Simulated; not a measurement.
# BeCdTeSe: a trial structure relaxed, part 3 of 4

Where does this trial cell of BeCdTeSe go when cell and atoms are let free?

DFT PBE, scalar-relativistic, plane waves, PAW. The steps go on from the part before.

## 4. Relaxation on the finer mesh

The end of the coarse run is made exact in the group found at a tolerance of 0.06 Å and reduced to its primitive cell.

The input, input.yaml:

```yaml
crystal:
  lattice:
    - [3.6501243495, 0.0, 0.0]
    - [-1.8250621748, 3.1611004137, 0.0]
    - [0.0, 0.0, 8.4584765226]
  atoms:
    - { symbol: Be, position: [0.0, 0.0, 0.0465638956] }
    - { symbol: Cd, position: [0.3333333333, 0.6666666667, 0.310570294] }
    - { symbol: Te, position: [0.6666666667, 0.3333333333, 0.5613438056] }
    - { symbol: Se, position: [0.6666666667, 0.3333333333, 0.9784219948] }
basis:
  ecutwfc: 420
kpoints:
  mp_grid: { grid: [12, 12, 6] }
hamiltonian:
  xc: pbe
scf:
  occupations: { method: gaussian, width: 0.1 }
output:
  forces: true
  stress: true
  eigenvalues: true
relax:
  adjacent_minimum: "off"
  f_tol: 0.01
  max_steps: 80
  cell: { stress_tol: 0.05 }
```

On the command line:

```
> dft run input.yaml --threads 1 --pin off --max-ram 2560MiB --backend cpu --events-out ev --progress --plain --runs-dir out
```

Standard output:

```text
Warning: RAYON_NUM_THREADS=1 ignored (pool sized by the plan → 1); use --threads N
Engine: dft, x86_64-unknown-linux-gnu
Pseudopotentials: kind: paw
Pseudopotential: Be, paw, valence charge 2, recommended cutoff 420 eV (normal), Be.paw
Pseudopotential: Cd, paw, valence charge 20, recommended cutoff 420 eV (normal), Cd.paw
Pseudopotential: Te, paw, valence charge 16, recommended cutoff 420 eV (normal), Te.paw
Pseudopotential: Se, paw, valence charge 16, recommended cutoff 420 eV (normal), Se.paw
Functional definition: PBE
  parameter kappa = 0.804
  parameter beta = 0.06672455060314922
  exchange = pbe_x(kappa = kappa, mu = beta*pi^2/3)
  correlation = pbe_c(beta = beta)
Crystal: 4 atoms, lattice volume = 97.597 Å³
Basis set: ecut = 420 eV, 1889 PW (Γ), exchange–correlation on 50×50×120 points (8 copies of the dense FFT grid, shifted against one another)
Bands: 33, of which v1, the nominal top of the filled ones, is band 27 counted from 1 (26 counted from 0)
Symmetry: 6 space group operations
Space group: P3m1 (ITA 156), of the structure as read, at distance tolerance 4.6e-5 Å
k-points: 100 of 864 (time reversal used)
Non-local potential: Be, projectors of the file, l = 0: 2, l = 1: 2, l = 2: 1
Non-local potential: Cd, projectors of the file, l = 0: 3, l = 1: 2, l = 2: 2, l = 3: 1
Non-local potential: Te, projectors of the file, l = 0: 2, l = 1: 2, l = 2: 2, l = 3: 2
Non-local potential: Se, projectors of the file, l = 0: 2, l = 1: 2, l = 2: 3, l = 3: 1
PAW form: soft (Blöchl's): semilocal exchange-correlation on the pseudo side does not see the compensation charge
PAW one-centre angular grid: Be, 110 points (default); XC on 64 Gauss nodes
PAW one-centre angular grid: Cd, 590 points (default); XC on 64 Gauss nodes
PAW one-centre angular grid: Te, 590 points (default); XC on 64 Gauss nodes
PAW one-centre angular grid: Se, 590 points (default); XC on 64 Gauss nodes
Initial density: superposition of atomic densities (neutral atoms: chi_scale 0, normalization atom), corrected by the library's trained network
Initial wavefunctions: pseudopotential atomic-orbital guess
Functional: x = pbe(κ = 0.804, μ = 0.2195149727645171), c = pbe(β = 0.06672455060314922)
SCF iter   1: F=—  HF=-20796.581442 eV  |F-HF|=—  |Δ(HF+E_count)|=         —  Δρ=2.95e-3  dr2=2.19e-2  ethr=1.77e-3  ⟨swp⟩=7.6  Hψ=14420  notcnv=0  defer=1
preconditioner: auto → LDOS  [metal: Δε(μ)=0.006 eV  Ē_g=10.384 eV  σ=0.100 eV  W_gap=0.03  n_scr=24 (ndim 8)  ℏωp=19.2 eV  f_vac=0.067  D(μ)=2.89/eV (n_scr^D=24)  β→1.0]
SCF iter   2: F=—  HF=-20796.577194 eV  |F-HF|=—  |Δ(HF+E_count)|=   4.25e-3  Δρ=1.02e-3  dr2=1.43e-3  ethr=4.05e-5  ⟨swp⟩=2.1  Hψ=5151  notcnv=0  defer=53
SCF iter   3: F=—  HF=-20796.577163 eV  |F-HF|=—  |Δ(HF+E_count)|=   3.08e-5  Δρ=6.03e-4  dr2=1.07e-3  ethr=2.65e-6  ⟨swp⟩=2.0  Hψ=5484  notcnv=0  defer=53
SCF iter   4: F=—  HF=-20796.576938 eV  |F-HF|=—  |Δ(HF+E_count)|=   2.25e-4  Δρ=1.63e-4  dr2=6.41e-5  ethr=1.98e-6  ⟨swp⟩=2.0  Hψ=5470  notcnv=0  defer=53
SCF iter   5: F=—  HF=-20796.576920 eV  |F-HF|=—  |Δ(HF+E_count)|=   1.81e-5  Δρ=7.15e-5  dr2=7.55e-6  ethr=1.19e-7  ⟨swp⟩=2.0  Hψ=4846  notcnv=0  defer=53
SCF iter   6: F=—  HF=-20796.576918 eV  |F-HF|=—  |Δ(HF+E_count)|=   1.49e-6  Δρ=2.24e-5  dr2=6.87e-7  ethr=1.40e-8  ⟨swp⟩=2.0  Hψ=5783  notcnv=0  defer=53
SCF iter   7: F=-20796.576918 eV  HF=-20796.576918 eV  |F-HF|=1.12e-8  |Δ(HF+E_count)|=   1.17e-7  Δρ=4.18e-6  dr2=2.34e-8  ethr=1.85e-10  ⟨swp⟩=9.9  Hψ=14896  notcnv=0
SCF 1 converged in 7 iterations: F = -20796.576918 eV  dr2 = 2.34e-8
relax step   1: F+E_penalty+E_count = -20796.57691827 eV  Δ(F+E_penalty+E_count) = +0.000e0 eV  max|allowed force component| = 7.247e-2 eV/Å  Δτ_max = 0.0000 Å  P = +0.006 GPa  Ω = 97.597 Å³  (7 SCF iters, dr2 threshold 1.00e-7 eV, accepted)
Crystal: 4 atoms, lattice volume = 97.870 Å³
Basis set: ecut = 420 eV, 1913 PW (Γ), exchange–correlation on 50×50×120 points (8 copies of the dense FFT grid, shifted against one another)
Initial density: handed on by an earlier stage of this run
Initial wavefunctions: those handed on with the density
iter 1 solved again at ethr=2.05e-5 eV; its pass at ethr=3.10e-3 eV (dr2=1.10e-2 eV) is discarded
SCF iter   1: F=—  HF=-20796.581353 eV  |F-HF|=—  |Δ(HF+E_count)|=         —  Δρ=2.19e-3  dr2=1.16e-2  ethr=2.05e-5  ⟨swp⟩=2.0  Hψ=14864  notcnv=0
preconditioner: auto → LDOS  [metal: Δε(μ)=0.027 eV  Ē_g=10.377 eV  σ=0.100 eV  W_gap=0.15  n_scr=24 (ndim 8)  ℏωp=19.1 eV  f_vac=0.073  D(μ)=3.08/eV (n_scr^D=24)  β→1.0]
SCF iter   2: F=—  HF=-20796.580645 eV  |F-HF|=—  |Δ(HF+E_count)|=   7.08e-4  Δρ=1.58e-3  dr2=3.13e-3  ethr=2.05e-5  ⟨swp⟩=2.5  Hψ=5366  notcnv=0
SCF iter   3: F=—  HF=-20796.579698 eV  |F-HF|=—  |Δ(HF+E_count)|=   9.47e-4  Δρ=3.60e-4  dr2=4.07e-4  ethr=5.79e-6  ⟨swp⟩=2.5  Hψ=5657  notcnv=0
SCF iter   4: F=—  HF=-20796.579637 eV  |F-HF|=—  |Δ(HF+E_count)|=   6.05e-5  Δρ=1.47e-4  dr2=4.04e-5  ethr=7.53e-7  ⟨swp⟩=2.0  Hψ=4147  notcnv=0
SCF iter   5: F=—  HF=-20796.579619 eV  |F-HF|=—  |Δ(HF+E_count)|=   1.86e-5  Δρ=3.65e-5  dr2=2.48e-6  ethr=7.48e-8  ⟨swp⟩=2.6  Hψ=5613  notcnv=0
SCF iter   6: F=-20796.579619 eV  HF=-20796.579619 eV  |F-HF|=1.43e-8  |Δ(HF+E_count)|=   1.17e-7  Δρ=1.20e-5  dr2=1.47e-7  ethr=6.08e-10  ⟨swp⟩=7.0  Hψ=14316  notcnv=0
SCF 2 converged in 6 iterations: F = -20796.579619 eV  dr2 = 1.47e-7
relax step   2: F+E_penalty+E_count = -20796.57961884 eV  Δ(F+E_penalty+E_count) = -2.701e-3 eV  max|allowed force component| = 2.016e-2 eV/Å  Δτ_max = 0.0232 Å  P = -0.014 GPa  Ω = 97.870 Å³  energy of the carried Pulay correction = -4.843e-5 eV  (6 SCF iters, dr2 threshold 3.28e-7 eV, accepted)
Crystal: 4 atoms, lattice volume = 97.919 Å³
Basis set: ecut = 420 eV, 1925 PW (Γ), exchange–correlation on 50×50×120 points (8 copies of the dense FFT grid, shifted against one another)
iter 1 solved again at ethr=2.83e-5 eV; its pass at ethr=3.10e-3 eV (dr2=1.53e-2 eV) is discarded
SCF iter   1: F=—  HF=-20796.582059 eV  |F-HF|=—  |Δ(HF+E_count)|=         —  Δρ=1.51e-3  dr2=1.55e-2  ethr=2.83e-5  ⟨swp⟩=2.5  Hψ=15036  notcnv=0
preconditioner: auto → LDOS  [metal: Δε(μ)=0.007 eV  Ē_g=10.389 eV  σ=0.100 eV  W_gap=0.04  n_scr=24 (ndim 8)  ℏωp=19.1 eV  f_vac=0.075  D(μ)=3.16/eV (n_scr^D=24)  β→1.0]
SCF iter   2: F=—  HF=-20796.580946 eV  |F-HF|=—  |Δ(HF+E_count)|=   1.11e-3  Δρ=9.28e-4  dr2=1.22e-3  ethr=2.83e-5  ⟨swp⟩=2.0  Hψ=3944  notcnv=0
SCF iter   3: F=—  HF=-20796.580686 eV  |F-HF|=—  |Δ(HF+E_count)|=   2.60e-4  Δρ=4.32e-4  dr2=5.11e-4  ethr=2.25e-6  ⟨swp⟩=2.0  Hψ=5893  notcnv=0
SCF iter   4: F=—  HF=-20796.580596 eV  |F-HF|=—  |Δ(HF+E_count)|=   8.99e-5  Δρ=9.51e-5  dr2=1.16e-5  ethr=9.46e-7  ⟨swp⟩=2.0  Hψ=4092  notcnv=0
SCF iter   5: F=—  HF=-20796.580576 eV  |F-HF|=—  |Δ(HF+E_count)|=   2.01e-5  Δρ=3.09e-5  dr2=8.71e-7  ethr=2.15e-8  ⟨swp⟩=2.0  Hψ=5748  notcnv=0
SCF iter   6: F=-20796.580576 eV  HF=-20796.580576 eV  |F-HF|=1.83e-9  |Δ(HF+E_count)|=   1.68e-7  Δρ=9.25e-6  dr2=9.37e-8  ethr=2.14e-10  ⟨swp⟩=7.0  Hψ=15556  notcnv=0
SCF 3 converged in 6 iterations: F = -20796.580576 eV  dr2 = 9.37e-8
relax step   3: F+E_penalty+E_count = -20796.58057620 eV  Δ(F+E_penalty+E_count) = -9.574e-4 eV  max|allowed force component| = 2.423e-2 eV/Å  Δτ_max = 0.0112 Å  P = -0.003 GPa  Ω = 97.919 Å³  energy of the carried Pulay correction = -5.712e-5 eV  (6 SCF iters, dr2 threshold 1.15e-7 eV, accepted)
[... from here on, the SCF cycles and remarks between the steps are left out ...]
relax step   4: F+E_penalty+E_count = -20796.58174100 eV  Δ(F+E_penalty+E_count) = -1.165e-3 eV  max|allowed force component| = 5.312e-2 eV/Å  Δτ_max = 0.0279 Å  P = -0.319 GPa  Ω = 97.979 Å³  energy of the carried Pulay correction = -6.760e-5 eV  (8 SCF iters, dr2 threshold 3.67e-8 eV, accepted)
relax step   5: F+E_penalty+E_count = -20796.57349806 eV  Δ(F+E_penalty+E_count) = +8.243e-3 eV  max|allowed force component| = 1.759e-1 eV/Å  Δτ_max = 0.0833 Å  P = -0.411 GPa  Ω = 96.975 Å³  energy of the carried Pulay correction = +1.108e-4 eV  (7 SCF iters, dr2 threshold 4.00e-7 eV, rejected (line search))
relax step   6: F+E_penalty+E_count = -20796.58497180 eV  Δ(F+E_penalty+E_count) = -3.231e-3 eV  max|allowed force component| = 6.308e-2 eV/Å  Δτ_max = 0.0256 Å  P = -0.245 GPa  Ω = 97.353 Å³  energy of the carried Pulay correction = +4.354e-5 eV  (12 SCF iters, accepted)
relax step   7: F+E_penalty+E_count = -20796.58748121 eV  Δ(F+E_penalty+E_count) = -2.509e-3 eV  max|allowed force component| = 6.131e-2 eV/Å  Δτ_max = 0.0386 Å  P = -0.295 GPa  Ω = 96.709 Å³  energy of the carried Pulay correction = +1.586e-4 eV  (7 SCF iters, dr2 threshold 2.71e-7 eV, accepted)
relax step   8: F+E_penalty+E_count = -20796.58873193 eV  Δ(F+E_penalty+E_count) = -1.251e-3 eV  max|allowed force component| = 2.699e-2 eV/Å  Δτ_max = 0.0115 Å  P = -0.141 GPa  Ω = 96.195 Å³  energy of the carried Pulay correction = +2.509e-4 eV  (6 SCF iters, dr2 threshold 3.05e-7 eV, accepted)
relax step   9: F+E_penalty+E_count = -20796.58908948 eV  Δ(F+E_penalty+E_count) = -3.575e-4 eV  max|allowed force component| = 1.288e-2 eV/Å  Δτ_max = 0.0070 Å  P = +0.028 GPa  Ω = 95.591 Å³  energy of the carried Pulay correction = +3.600e-4 eV  (6 SCF iters, dr2 threshold 1.06e-7 eV, accepted)
relax step  10: F+E_penalty+E_count = -20796.58917540 eV  Δ(F+E_penalty+E_count) = -8.591e-5 eV  max|allowed force component| = 6.923e-3 eV/Å  Δτ_max = 0.0062 Å  P = +0.030 GPa  Ω = 95.628 Å³  energy of the carried Pulay correction = +3.534e-4 eV  (6 SCF iters, dr2 threshold 2.46e-8 eV, accepted)
Basis set: ecut = 420 eV, 1835 PW (Γ), exchange–correlation on 48×48×120 points (8 copies of the dense FFT grid, shifted against one another)
Initial wavefunctions: pseudopotential atomic-orbital guess (no wavefunctions were taken with the density)
iter 1 solved again at ethr=2.62e-6 eV; its pass at ethr=3.10e-3 eV (dr2=1.41e-3 eV) is discarded
SCF iter   1: F=—  HF=-20796.588111 eV  |F-HF|=—  |Δ(HF+E_count)|=         —  Δρ=2.12e-4  dr2=1.31e-6  ethr=2.62e-6  ⟨swp⟩=2.3  Hψ=19353  notcnv=0
eigensolver tolerance schedule: the retry pair's looser diagonalisation over-reported the residual by 1074.64 of it (diagonalisation noise at 9.93 of the residual, at the tolerance the schedule requests for it); recorded, not acted on — ethr = c·dr2/N_el stays at c = 1.0e-1
preconditioner: auto → LDOS  [metal: Δε(μ)=0.047 eV  Ē_g=10.409 eV  σ=0.100 eV  W_gap=0.26  n_scr=24 (ndim 8)  ℏωp=19.4 eV  f_vac=0.056  D(μ)=1.79/eV (n_scr^D=4)  β→1.0]
SCF iter   2: F=—  HF=-20796.588824 eV  |F-HF|=—  |Δ(HF+E_count)|=   7.13e-4  Δρ=2.12e-5  dr2=3.39e-7  ethr=2.43e-9  ⟨swp⟩=3.0  Hψ=6792  notcnv=0
SCF iter   3: F=—  HF=-20796.588824 eV  |F-HF|=—  |Δ(HF+E_count)|=   2.54e-7  Δρ=1.41e-5  dr2=1.26e-7  ethr=6.27e-10  ⟨swp⟩=2.0  Hψ=5992  notcnv=0
SCF iter   4: F=—  HF=-20796.588824 eV  |F-HF|=—  |Δ(HF+E_count)|=   1.39e-7  Δρ=3.03e-6  dr2=6.00e-9  ethr=2.34e-10  ⟨swp⟩=2.0  Hψ=5431  notcnv=0
SCF iter   5: F=—  HF=-20796.588824 eV  |F-HF|=—  |Δ(HF+E_count)|=   7.25e-9  Δρ=8.66e-7  dr2=6.72e-10  ethr=1.11e-11  ⟨swp⟩=2.0  Hψ=5265  notcnv=0
SCF iter   6: F=-20796.588824 eV  HF=-20796.588824 eV  |F-HF|=1.09e-11  |Δ(HF+E_count)|=  2.22e-10  Δρ=1.33e-7  dr2=2.08e-11  ethr=1.00e-12  ⟨swp⟩=3.8  Hψ=15709  notcnv=0
SCF 11 converged in 6 iterations: F = -20796.588824 eV  dr2 = 2.08e-11
relax step  11: F+E_penalty+E_count = -20796.58882414 eV  Δ(F+E_penalty+E_count) = +3.513e-4 eV  max|allowed force component| = 6.953e-3 eV/Å  Δτ_max = 0.0000 Å  P = +0.028 GPa  Ω = 95.628 Å³  stress off target by 3.31e-2 GPa  SCF on the basis re-selected at this cell (its energy is not comparable with the rows above)  (6 SCF iters)
basis re-selected at this cell: Δ(F+E_penalty+E_count) = +3.513e-4 eV, ΔP = -0.002 GPa vs the last step (what re-selecting the basis moved, of the pressure what is left beyond the Pulay correction that the steps carried, after the strain that the cell walked since its last selection, with what the two solves' SCF thresholds leave and, on support functions, any second-order correction that the steps lacked; it is no measure of the basis error at this ecutwfc). The dense FFT grid was sized anew with the basis: this SCF ran on 24×24×60 points, the steps before it on 25×25×60, so part of this shift can come from that change (see relax.cell in the input reference). This SCF's stress stands 3.31e-2 GPa from its target on what of the cell is left free (relax.cell.stress_tol is 5.00e-2 GPa) and its largest allowed force component is 6.95e-3 eV/Å (relax.f_tol is 1.00e-2 eV/Å): within both
SCF converged after 6 iterations
Free energy (F): -20796.588824 eV
Harris-Foulkes:  -20796.588824 eV  (|F-HF|=1.09e-11)
Internal energy: -20796.579873 eV  (E = F + TS)
E sigma→0 (E₀):  -20796.584349 eV
Entropy (-TS):   -0.008951 eV (-2.238 meV/atom)
Fermi energy:    8.733887 eV
--- Per-component energies (eV) ---
  E_band       = -1128.185162
  E_kinetic    = 822.372587
  E_local      = -7753.402694  (includes V_loc(G=0)·N_el)
  E_nonlocal   = -869.213317
  E_hartree    = 3908.169151
  E_xc         = -423.662632
  E_vxc        = -442.924687  (∫ρ·V_xc dr)
  E_paw        = -10715.565315  (= ΣΔE_a)
  E_vpaw       = -701.354475  (= ΣTr[D̂ρ^β])
  E_aug_tail   = -0.000743  (compensation charges beyond the density's cutoff)
  E_ewald      = -5765.276911
  E_smearing   = -0.008951  (= −TS)
  E_closure    = 0.000000  (closes the sum)
  Σ components = -20796.588824   (vs F -20796.588824, Δ=0.00e0)
--- Forces (eV/Å), atoms counted from 1 ---
  atom   1  Be     0.00000000    -0.00000000     0.00578336
  atom   2  Cd    -0.00000000     0.00000000     0.00497697
  atom   3  Te     0.00000000    -0.00000000    -0.00381235
  atom   4  Se    -0.00000000     0.00000000    -0.00695426
  max |Σ_I F_I| component: 6.28e-6 eV/Å
--- Stress (GPa, compression-positive) ---
        0.033108      -0.000000       0.000000
       -0.000000       0.033108       0.000000
        0.000000       0.000000       0.017885
  P = ⅓ Tr σ = 0.0280 GPa (0.280 kbar)
--- Band table (eV; the first three rows and the last of 100) ---
  k-point 0: bands = ["-93.7229", "-54.7829", "-54.7787", "-54.7787", "-38.9309", "-38.9217", "-38.9217", "-38.9006", "-38.9006", "-28.1949", "-28.1949", "-28.1581", "-28.1581", "-28.1522", "-5.3962", "-3.3723", "0.2130", "0.3054", "0.3054", "0.4604", "0.4604", "2.4561", "5.7720", "7.3176", "7.3176", "7.4769", "10.5741", "10.5741", "12.8687", "13.4842", "13.4842", "14.2345", "16.1127"]
  k-point 1: bands = ["-93.7229", "-54.7829", "-54.7787", "-54.7787", "-38.9309", "-38.9217", "-38.9217", "-38.9006", "-38.9006", "-28.1949", "-28.1949", "-28.1581", "-28.1581", "-28.1522", "-5.3943", "-3.3796", "0.2133", "0.3054", "0.3054", "0.4604", "0.4604", "2.5632", "5.3077", "7.3175", "7.3175", "8.0238", "10.5749", "10.5749", "12.8249", "13.4812", "13.4812", "13.8563", "16.0625"]
  k-point 2: bands = ["-93.7229", "-54.7829", "-54.7787", "-54.7787", "-38.9309", "-38.9217", "-38.9217", "-38.9006", "-38.9006", "-28.1949", "-28.1949", "-28.1582", "-28.1582", "-28.1522", "-5.3906", "-3.3940", "0.2138", "0.3054", "0.3054", "0.4603", "0.4603", "2.8434", "4.5956", "7.3174", "7.3174", "8.9397", "10.5766", "10.5766", "12.5310", "13.2857", "13.4749", "13.4749", "15.9852"]
  k-point 99: bands = ["-93.7227", "-54.7825", "-54.7816", "-54.7815", "-38.9300", "-38.9220", "-38.9219", "-38.8996", "-38.8995", "-28.1859", "-28.1857", "-28.1623", "-28.1623", "-28.1426", "-4.1401", "-1.4928", "0.2119", "0.3838", "0.4023", "0.4098", "0.5452", "3.4284", "3.5632", "5.0610", "5.5693", "6.3018", "7.4162", "9.2621", "9.3176", "12.3643", "12.7019", "13.2256", "16.8706"]
--- Relaxed structure (10 steps of the walk, 9 accepted, 1 SCFs on fresh bases) ---
  F+E_penalty+E_count = -20796.58882414 eV   max|allowed force component| = 6.953e-3 eV/Å   (the final SCF, on the basis selected at the relaxed cell)
  cell:  # Å, volume = 95.6280 Å³
    - [3.573086484924427, 2.8258283410980224e-11, 3.327072629717462e-19]
    - [-1.7865432424866856, 3.094383665849268, -1.6635363148812063e-19]
    - [7.70986493406288e-19, 7.760527451676275e-32, 8.649025385359039]
  atoms:
    - { symbol: Be, position: [-2.2777641407912484e-17, -1.850371707601211e-17, 0.04893371181660645] }
    - { symbol: Cd, position: [0.3333333333333333, 0.6666666666666667, 0.30301674175111926] }
    - { symbol: Te, position: [0.6666666666666665, 0.33333333333333326, 0.5713942379281308] }
    - { symbol: Se, position: [0.6666666666666665, 0.33333333333333326, 0.9735552985041434] }
```

Run time: 10 min. Hardware: 1 thread of Intel Xeon at 2.50GHz (Skylake/Cascade Lake), shared host; peak memory 0.58 GiB.

Step by step:

```
step  E - E(step 1) (eV/cell)  largest force component (eV/Å)  pressure (GPa)  volume (Å³)
   1                   0.0000                          0.0725            0.01        97.60
   2                  -0.0027                          0.0202           -0.01        97.87
   3                  -0.0037                          0.0242            0.00        97.92
   4                  -0.0048                          0.0531           -0.32        97.98
   5                   0.0034                          0.1759           -0.41        96.98
   6                  -0.0081                          0.0631           -0.25        97.35
   7                  -0.0106                          0.0613           -0.30        96.71
   8                  -0.0118                          0.0270           -0.14        96.19
   9                  -0.0122                          0.0129            0.03        95.59
  10                  -0.0123                          0.0069            0.03        95.63
  11                  -0.0119                          0.0070            0.03        95.63
```

Step 1 is the start. Step 11 repeats the geometry before it on a plane-wave basis chosen anew for that cell, so its energy need not be comparable with the rows above. Step 5 was tried and not accepted.

|  | before | after | change |
| --- | --- | --- | --- |
| a (Å) | 3.650 | 3.573 | -2.1 % |
| b (Å) | 3.650 | 3.573 | -2.1 % |
| c (Å) | 8.458 | 8.649 | +2.3 % |
| volume (Å³/atom) | 24.40 | 23.91 | -2.0 % |
| shortest distance (Å) | 2.185 | 2.163 | -1.0 % |
| space group (0.01 Å) | P3m1 | P3m1 | same |

Forces and stress were held to the start's 6 operations: a distortion of lower symmetry was not tested.

(Part 3 of 4 ends here.)
